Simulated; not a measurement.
# RbCl: the cost of one run

Program: an electronic-structure code. Level of theory: DFT PBE, scalar-relativistic, plane waves, PAW. These are calculated values, not measurements.

## 1. The starting structure

Symmetry: P4/mmm, No. 123, tetragonal system. Conventional cell: a = 5.233 Å, b = 5.233 Å, c = 14.000 Å, α = 90.00°, β = 90.00°, γ = 90.00°. Rb (site symmetry 4/mmm) is surrounded by 4 Cl at 3.70 Å. Cl (site symmetry 4/mmm) is surrounded by 4 Rb at 3.70 Å.

Coordinates:

```cif
data_structure
_symmetry_space_group_name_H-M 'P 1'
_symmetry_Int_Tables_number 1
_cell_length_a 5.2332
_cell_length_b 5.2332
_cell_length_c 14.0000
_cell_angle_alpha 90.000
_cell_angle_beta 90.000
_cell_angle_gamma 90.000
_cell_volume 383.41
loop_
_atom_site_label
_atom_site_type_symbol
_atom_site_fract_x
_atom_site_fract_y
_atom_site_fract_z
_atom_site_occupancy
Rb1 Rb 0.00000 0.00000 0.50000 1
Cl1 Cl 0.50000 0.50000 0.50000 1
```

The cell is invented: random sheet by layer group and Wyckoff sites. Its size is a rough estimate.

Only a and b are periodic; c spans vacuum, so the box's volume, pressure and space group aren't properties of the sheet.

## 2. The guess as it stands, on a coarse mesh

input.yaml reads:

```yaml
crystal:
  lattice:
    - [5.233228, 0.0, 0.0]
    - [0.0, 5.233228, 0.0]
    - [0.0, 0.0, 14.0]
  atoms:
    - { symbol: Rb, position: [0.0, 0.0, 0.5] }
    - { symbol: Cl, position: [0.5, 0.5, 0.5] }
  periodic: [true, true, false]
basis:
  ecutwfc: 420
kpoints:
  mp_grid: { grid: [4, 4, 1] }
hamiltonian:
  xc: pbe
scf:
  occupations: { method: gaussian, width: 0.1 }
  lower_state_search: "off"
output:
  forces: true
  stress: true
  eigenvalues: true
```

Started as:

```console
$ dft run input.yaml --threads 1 --pin off --max-ram 2048MiB --backend cpu --events-out ev --progress --plain --runs-dir out
```

What time and memory should one allow on 1 thread of Arm Neoverse V1, shared host?

About 4.5 s, with a peak of 0.53 GiB.
